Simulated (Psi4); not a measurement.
# SiNH2F2 (SMILES [NH][SiH](F)F) at U-revPBE/def2-SVPD

What is the energy change on altering one bond length of SiNH2F2 at U-revPBE/def2-SVPD? 

The calculation is run with Psi4 1.11.

1 further run of the same task is left out (set aside as unsound or not needed).

### 1 The system as given

SiNH2F2: 6 atoms, total charge 0, spin state doublet. SMILES: `[NH][SiH](F)F`. Geometry: relaxed at PBE0-D4/def2-TZVP. This is one conformer, not always the lowest.

Bond lengths: N1–Si2 1.727 Å, Si2–F3 1.580 Å, Si2–F4 1.587 Å, N1–H5 1.021 Å, Si2–H6 1.473 Å. Angles: N1–Si2–F3 107.9°, N1–Si2–F4 114.0°, F3–Si2–F4 106.4°, N1–Si2–H6 109.2°, F3–Si2–H6 109.9°, F4–Si2–H6 109.3°, Si2–N1–H5 116.5°.

### 2 Energy and gradient at U-revPBE/def2-SVPD

run.py reads:

```python
import psi4

psi4.set_memory(2200000000)
psi4.set_num_threads(1)
psi4.core.set_output_file('f2h2nsi.out', False)

mol = psi4.geometry("""
0 2
N
Si 1 1.727476
F 2 1.579961 1 107.88634
F 2 1.586993 3 106.4282 1 122.77384
H 1 1.020709 2 116.54767 3 144.56884
H 2 1.472628 3 109.8986 4 118.27165
symmetry c1
no_reorient
no_com
""")

psi4.set_options({
    'reference': 'uks',
    'puream': True,
    'e_convergence': 1e-09,
    'd_convergence': 1e-08,
    'scf_type': 'pk',
    'dft_radial_points': 99,
    'dft_spherical_points': 590,
    'maxiter': 100,
})

e, wfn = psi4.gradient("revpbe/def2-SVPD", return_wfn=True)
psi4.oeprop(wfn, "MULLIKEN_CHARGES", "DIPOLE", "LOWDIN_CHARGES")
print('gradient / Eh bohr^-1')
print(e.np.round(6))
print(f'energy = {wfn.energy():.10f} Eh')
```

The run is started by

```bash
$ python run.py
```

f2h2nsi.out, shortened:

```text
[...]
  Running in c1 symmetry.
[...]
  Nuclear repulsion =  175.745952744507747
[...]
  Multiplicity = 2
[...]
  Nalpha       = 21
  Nbeta        = 20
[...]
    Number of basis functions: 106
[...]
   @UKS iter   1:  -544.56136068990679   -2.22853e-01   6.96902e-03 ADIIS/DIIS
[...]
   @UKS iter  14:  -544.78100620293139   -1.47793e-11   8.54314e-09 DIIS
[...]
   @S^2 Observed:                7.528151047E-01
[...]
    Orbital Energies [Eh]
    ---------------------
    Alpha Occupied:
       1A    -65.522500     2A    -24.296390     3A    -24.295202
       4A    -14.057236     5A     -5.152779     6A     -3.564643
       7A     -3.562355     8A     -3.559795     9A     -1.105510
      10A     -1.085348    11A     -0.787060    12A     -0.525181
      13A     -0.458035    14A     -0.444335    15A     -0.434199
      16A     -0.400760    17A     -0.387346    18A     -0.375909
      19A     -0.348853    20A     -0.303825    21A     -0.285731
    Alpha Virtual:
      22A     -0.009527    23A      0.003960    24A      0.013136
      25A      0.036976    26A      0.069351    27A      0.089120
[...]
  @UKS Final Energy:  -544.78100620293139
   => Energetics <=
    Nuclear Repulsion Energy =            175.7459527445077470
    One-Electron Energy =               -1104.1831222738296674
    Two-Electron Energy =                 433.0151082221391903
    DFT Exchange-Correlation Energy =     -49.3589448957487065
    Empirical Dispersion Energy =           0.0000000000000000
    VV10 Nonlocal Energy =                  0.0000000000000000
    Total Energy =                       -544.7810062029313940
[...]
  -Total Gradient:
     Atom            X                  Y                   Z
    ------   -----------------  -----------------  -----------------
       1       -0.006386266039     0.007341565253     0.011549709273
       2       -0.026358522160    -0.019135802528     0.018085123500
       3       -0.000903462622     0.042048489667    -0.014108086024
       4        0.034755993061    -0.019135938616    -0.018965674269
       5        0.005299913303    -0.007873415853     0.005746365059
       6       -0.006348613797    -0.003352573444    -0.002339929494
[...]
 Multipole Moments:
 ------------------------------------------------------------------------------------
     Multipole            Electronic (a.u.)      Nuclear  (a.u.)        Total (a.u.)
 ------------------------------------------------------------------------------------
 L = 1.  Multiply by 2.5417464519 to convert [e a0] to [Debye]
 Dipole X            :         -1.7640278            1.8490650            0.0850372
 Dipole Y            :         -1.4698158            2.1156366            0.6458208
 Dipole Z            :          2.3897610           -2.6554614           -0.2657003
 Magnitude           :                                                    0.7035002
[...]
  Mulliken Charges: (a.u.)
   Center  Symbol    Alpha    Beta     Spin     Total
       1     N     4.04381  3.07125  0.97255 -0.11506
       2    SI     6.33562  6.31167  0.02394  1.35271
       3     F     4.80098  4.79908  0.00190 -0.60007
       4     F     4.80273  4.80038  0.00235 -0.60312
       5     H     0.49042  0.51888 -0.02846 -0.00929
       6     H     0.52645  0.49873  0.02772 -0.02517
   Total alpha = 21.00000, Total beta = 20.00000, Total charge =  0.00000
  Lowdin Charges: (a.u.)
   Center  Symbol    Alpha    Beta     Spin     Total
[...]
```

Standard output:

```text
gradient / Eh bohr^-1
[[-0.006386  0.007342  0.01155 ]
 [-0.026359 -0.019136  0.018085]
 [-0.000903  0.042048 -0.014108]
 [ 0.034756 -0.019136 -0.018966]
 [ 0.0053   -0.007873  0.005746]
 [-0.006349 -0.003353 -0.00234 ]]
energy = -544.7810062029 Eh
```

Wall time 58 s (1 thread of AMD EPYC 7R43 (Zen 3), shared host); peak memory 0.92 GiB.

### 3 The distorted shape, same level

calc.dat reads:

```
memory 2.2 GB

molecule system {
  0 2
  N     -0.442567     1.210628    -0.820399
  Si    -0.229167    -0.035972     0.356301
  F      1.578700    -0.941400    -0.004700
  F     -1.325767    -1.181272     0.290701
  H     -1.394967     1.365628    -1.153199
  H     -0.229967     0.563028     1.701601
  symmetry c1
  no_reorient
  no_com
}

set basis def2-SVPD
set reference uks
set puream true
set e_convergence 1e-09
set d_convergence 1e-08
set scf_type pk
set dft_radial_points 99
set dft_spherical_points 590
set maxiter 100

e_tot, wfn = gradient('revpbe', return_wfn=True)
```

The run is started by

```bash
$ psi4 -n 1 calc.dat calc.out
```

calc.out, shortened:

```text
[...]
  Running in c1 symmetry.
[...]
  Nuclear repulsion =  161.757783577090095
[...]
  Multiplicity = 2
[...]
  Nalpha       = 21
  Nbeta        = 20
[...]
    Number of basis functions: 106
[...]
   @UKS iter   1:  -544.50262202636918   -4.14024e-01   7.12579e-03 ADIIS/DIIS
[...]
   @UKS iter  15:  -544.73619893187276   -2.61480e-12   6.02720e-09 DIIS
[...]
   @S^2 Observed:                7.529719853E-01
[...]
  @UKS Final Energy:  -544.73619893187276
   => Energetics <=
    Nuclear Repulsion Energy =            161.7577835770900947
    One-Electron Energy =               -1076.2527823128621094
    Two-Electron Energy =                 418.9795868495646118
    DFT Exchange-Correlation Energy =     -49.2207870456653467
    Empirical Dispersion Energy =           0.0000000000000000
    VV10 Nonlocal Energy =                  0.0000000000000000
    Total Energy =                       -544.7361989318727638
[...]
 Multipole Moments:
 ------------------------------------------------------------------------------------
     Multipole            Electronic (a.u.)      Nuclear  (a.u.)        Total (a.u.)
 ------------------------------------------------------------------------------------
 L = 1.  Multiply by 2.5417464519 to convert [e a0] to [Debye]
 Dipole X            :          9.4060634          -10.6861064           -1.2800431
 Dipole Y            :         18.1745779          -17.3941807            0.7803972
 Dipole Z            :         -4.2098585            4.4745540            0.2646955
 Magnitude           :                                                    1.5223645
[...]
  -Total Gradient:
     Atom            X                  Y                   Z
    ------   -----------------  -----------------  -----------------
       1       -0.015255463586    -0.007247111629     0.003540860729
       2       -0.086509722168     0.013942750221     0.012349986659
       3        0.074787843978    -0.037443446850    -0.015044524559
       4        0.022035961390     0.032002403136     0.000698357125
       5        0.010644446772    -0.000617720046     0.004752673742
       6       -0.005709532988    -0.000558468341    -0.006289710481
[...]
```

Wall time 57 s (1 thread of AMD EPYC 7R43 (Zen 3), shared host); peak memory 0.89 GiB.

### 4 What came out

At U-revPBE/def2-SVPD:

| quantity | value |
| --- | --- |
| first shape: total energy | -544.78101 Eh |
| first shape: dipole moment | 1.79 D |
| first shape: HOMO energy (highest over α and β) | -7.29 eV |
| first shape: LUMO energy (lowest over α and β) | -5.67 eV |
| first shape: ⟨S²⟩ | 0.753 |
| first shape: largest force on an atom | 2.281 eV/Å |
| distorted shape: total energy | -544.73620 Eh |
| distorted shape: dipole moment | 3.87 D |
| distorted shape: HOMO energy (highest over α and β) | -7.78 eV |
| distorted shape: LUMO energy (lowest over α and β) | -6.23 eV |
| distorted shape: ⟨S²⟩ | 0.753 |
| distorted shape: largest force on an atom | 4.550 eV/Å |
| energy change with the Si2–F3 bond stretched from 1.580 to 2.054 Å | 1.219 eV |

**Reading.** With the Si2–F3 bond stretched from 1.580 to 2.054 Å the energy rises by 1.22 eV (28 kcal/mol). The first shape isn't relaxed at this level, so the change isn't measured from a minimum. The largest force (first shape) is 2.28 eV/Å: the shape isn't a stationary point for this species at this level.
